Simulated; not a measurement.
# Mg2ZnTe3: one candidate of a structure search, part 2 of 2

Where does this trial cell of Mg2ZnTe3 go when cell and atoms are let free?

DFT PBE, scalar-relativistic, plane waves, PAW. Earlier steps stand in the parts before.

## Step 4: Final relaxation

The end of the coarse run is made exact in the group found at a tolerance of 0.06 Å and reduced to its primitive cell.

Input file input.yaml:

```yaml
crystal:
  lattice:
    - [4.1814050604, 0.0, 0.0]
    - [-2.0907025302, 3.6212030058, 0.0]
    - [0.0, 0.0, 10.2623762973]
  atoms:
    - { symbol: Mg, position: [0.3333333333, 0.6666666667, 0.6689595721] }
    - { symbol: Mg, position: [0.6666666667, 0.3333333333, 0.3310404279] }
    - { symbol: Zn, position: [0.0, 0.0, 0.0] }
    - { symbol: Te, position: [0.6666666667, 0.3333333333, 0.84098485] }
    - { symbol: Te, position: [0.3333333333, 0.6666666667, 0.15901515] }
    - { symbol: Te, position: [0.0, 0.0, 0.5] }
basis:
  ecutwfc: 420
kpoints:
  mp_grid: { grid: [12, 12, 4] }
hamiltonian:
  xc: pbe
scf:
  occupations: { method: gaussian, width: 0.1 }
output:
  forces: true
  stress: true
  eigenvalues: true
relax:
  adjacent_minimum: "off"
  f_tol: 0.01
  max_steps: 80
  cell: { stress_tol: 0.05 }
```

On the command line:

```sh
> dft run input.yaml --threads 1 --pin off --max-ram 2560MiB --backend cpu --events-out ev --progress --plain --runs-dir out
```

What it wrote, shortened:

```text
Warning: RAYON_NUM_THREADS=1 ignored (pool sized by the plan → 1); use --threads N
[...]
Pseudopotentials: kind: paw
Pseudopotential: Mg, paw, valence charge 10, recommended cutoff 420 eV (normal), Mg.paw
Pseudopotential: Zn, paw, valence charge 12, recommended cutoff 420 eV (normal), Zn.paw
Pseudopotential: Te, paw, valence charge 16, recommended cutoff 420 eV (normal), Te.paw
Functional definition: PBE
[...]
Crystal: 6 atoms, lattice volume = 155.390 Å³
Basis set: ecut = 420 eV, 2981 PW (Γ), exchange–correlation on 60×60×144 points (8 copies of the dense FFT grid, shifted against one another)
Bands: 48, of which v1, the nominal top of the filled ones, is band 40 counted from 1 (39 counted from 0)
Symmetry: 12 space group operations
Space group: P-3m1 (ITA 164), of the structure as read, at distance tolerance 5.4e-5 Å
k-points: 69 of 576
[...]
--- Band table (eV; the first three rows and the last of 69) ---
[...]
--- Relaxed structure (3 steps of the walk, 3 accepted, 1 SCFs on fresh bases) ---
  F+E_penalty+E_count = -28109.95568037 eV   max|allowed force component| = 9.381e-3 eV/Å   (the final SCF, on the basis selected at the relaxed cell)
  cell:  # Å, volume = 155.2002 Å³
    - [4.173022729325182, -5.592231542737651e-33, 3.668545628641036e-19]
    - [-2.086511364662591, 3.6139436941654806, -1.834272814320587e-19]
    - [9.003671053439495e-19, -1.7646367068325604e-32, 10.29105874584972]
  atoms:
    - { symbol: Mg, position: [0.3333333333333333, 0.6666666666666666, 0.668723097609467] }
    - { symbol: Mg, position: [0.6666666666666666, 0.3333333333333333, 0.33127690239053303] }
    - { symbol: Zn, position: [-1.654702873078155e-35, 2.3360689187762319e-35, 0.0] }
    - { symbol: Te, position: [0.6666666666666666, 0.3333333333333333, 0.8412327664930331] }
    - { symbol: Te, position: [0.3333333333333333, 0.6666666666666666, 0.15876723350696678] }
    - { symbol: Te, position: [1.2037062152420224e-35, 1.394254572075917e-35, 0.5] }
```

Wall time 4.6 min (1 thread of Intel Xeon at 2.50GHz (Skylake/Cascade Lake), shared host); peak memory 0.69 GiB.

Relaxation path:

| step | E - E(step 1) (eV/cell) | largest force component (eV/Å) | pressure (GPa) | volume (Å³) |
| --- | --- | --- | --- | --- |
| 1 | 0.0000 | 0.0181 | -0.04 | 155.39 |
| 2 | -0.0003 | 0.0121 | 0.01 | 155.22 |
| 3 | -0.0004 | 0.0094 | 0.02 | 155.20 |
| 4 | -0.0004 | 0.0094 | 0.02 | 155.20 |

Step 1 is the start. Step 4 repeats the geometry before it on a plane-wave basis chosen anew for that cell, so its energy need not be comparable with the rows above.

|  | before | after | change |
| --- | --- | --- | --- |
| a (Å) | 4.181 | 4.173 | -0.2 % |
| b (Å) | 4.181 | 4.173 | -0.2 % |
| c (Å) | 10.262 | 10.291 | +0.3 % |
| volume (Å³/atom) | 25.90 | 25.87 | -0.1 % |
| shortest distance (Å) | 2.914 | 2.911 | -0.1 % |
| space group (0.01 Å) | P-3m1 | P-3m1 | same |

Forces and stress were held to the start's 12 operations: a distortion of lower symmetry was not tested.

## Step 5: Variant: ecutwfc 51.4 Ry, lower_state_search off

Input file input.yaml:

```yaml
crystal:
  lattice:
    - [4.1730227293, 0.0, 0.0]
    - [-2.0865113647, 3.6139436942, 0.0]
    - [0.0, 0.0, 10.2910587458]
  atoms:
    - { symbol: Mg, position: [0.3333333333, 0.6666666667, 0.6687230976] }
    - { symbol: Mg, position: [0.6666666667, 0.3333333333, 0.3312769024] }
    - { symbol: Zn, position: [0.0, 0.0, 0.0] }
    - { symbol: Te, position: [0.6666666667, 0.3333333333, 0.8412327665] }
    - { symbol: Te, position: [0.3333333333, 0.6666666667, 0.1587672335] }
    - { symbol: Te, position: [0.0, 0.0, 0.5] }
basis:
  ecutwfc: "51.4 Ry"
kpoints:
  mp_grid: { grid: [12, 12, 4] }
hamiltonian:
  xc: pbe
scf:
  occupations: { method: gaussian, width: 0.1 }
  lower_state_search: "off"
output:
  forces: true
  eigenvalues: true
  stress: true
```

On the command line:

```sh
> dft run input.yaml --threads 1 --pin off --max-ram 2560MiB --backend cpu --events-out ev --progress --plain --runs-dir out
```

What it wrote, shortened:

```text
Warning: RAYON_NUM_THREADS=1 ignored (pool sized by the plan → 1); use --threads N
[...]
Pseudopotentials: kind: paw
Pseudopotential: Mg, paw, valence charge 10, recommended cutoff 420 eV (normal), Mg.paw
Pseudopotential: Zn, paw, valence charge 12, recommended cutoff 420 eV (normal), Zn.paw
Pseudopotential: Te, paw, valence charge 16, recommended cutoff 420 eV (normal), Te.paw
Functional definition: PBE
[...]
Crystal: 6 atoms, lattice volume = 155.200 Å³
Basis set: ecut = 699.3326265218916 eV, 6447 PW (Γ), exchange–correlation on 72×72×180 points (8 copies of the dense FFT grid, shifted against one another)
Bands: 48, of which v1, the nominal top of the filled ones, is band 40 counted from 1 (39 counted from 0)
Symmetry: 12 space group operations
Space group: P-3m1 (ITA 164), of the structure as read, at distance tolerance 5.4e-5 Å
k-points: 69 of 576
[...]
SCF iter   9: F=-28109.961068 eV  HF=-28109.961068 eV  |F-HF|=2.75e-9  |Δ(HF+E_count)|=   7.19e-8  Δρ=5.66e-6  dr2=6.76e-8  ethr=1.25e-10  ⟨swp⟩=10.3  Hψ=18647  notcnv=0
[...]
SCF converged after 9 iterations
Free energy (F): -28109.961068 eV
[...]
E sigma→0 (E₀):  -28109.957167 eV
Entropy (-TS):   -0.007802 eV (-1.300 meV/atom)
Fermi energy:    8.070290 eV
[...]
--- Forces (eV/Å), atoms counted from 1 ---
  atom   1  Mg    -0.00000000     0.00000000    -0.00313175
  atom   2  Mg     0.00000000     0.00000000     0.00313175
  atom   3  Zn     0.00000000     0.00000000     0.00000000
  atom   4  Te    -0.00000000    -0.00000000    -0.00855110
  atom   5  Te     0.00000000     0.00000000     0.00855110
  atom   6  Te     0.00000000     0.00000000     0.00000000
[...]
--- Stress (GPa, compression-positive) ---
        0.020060      -0.000000      -0.000000
       -0.000000       0.020060       0.000000
       -0.000000       0.000000       0.006916
  P = ⅓ Tr σ = 0.0157 GPa (0.157 kbar)
--- Band table (eV; the first three rows and the last of 69) ---
[...]
```

Run time: 2.1 min. Hardware: 1 thread of Intel Xeon at 2.50GHz (Skylake/Cascade Lake), shared host; peak memory 1 GiB.

| run | ending | energy change | pressure (GPa) | gap (eV) | force (eV/Å) | cycles | time |
| --- | --- | --- | --- | --- | --- | --- | --- |
| step 4 | converged | 0 | 0.0 | 0.00 | 0.01 | - | 4.6 min |
| variant | converged | -0.9 meV/atom | 0.0 | 0.00 | 0.01 | 9 | 2.1 min |

Changing the cutoff and search for lower states moves the energy by -0.9 meV/atom.

## Step 6: Outcome

This closing draws on all 2 parts. Changes of volume or cell count from the first structure of part 1.

| quantity | value |
| --- | --- |
| symmetry at the end (tolerance 0.05 Å) | space group P-3m1 (No. 164) |
| conventional cell | a = 4.173 Å, b = 4.173 Å, c = 10.291 Å, α = 90.00°, β = 90.00°, γ = 120.00° |
| volume | 25.87 Å³/atom |
| energy over the elements | -0.57 eV/atom |
| gap on the mesh | none (metal) |

The space group P-3m1 (No. 164) is kept, and the volume per atom grows by 1.9 % from the first guess. It lies below the elements, which doesn't yet make it stable: competing phases were not computed in this session. No finished test with a distortion of lower symmetry is shown, so the end may be a saddle point. The runs treat Te without spin-orbit coupling.
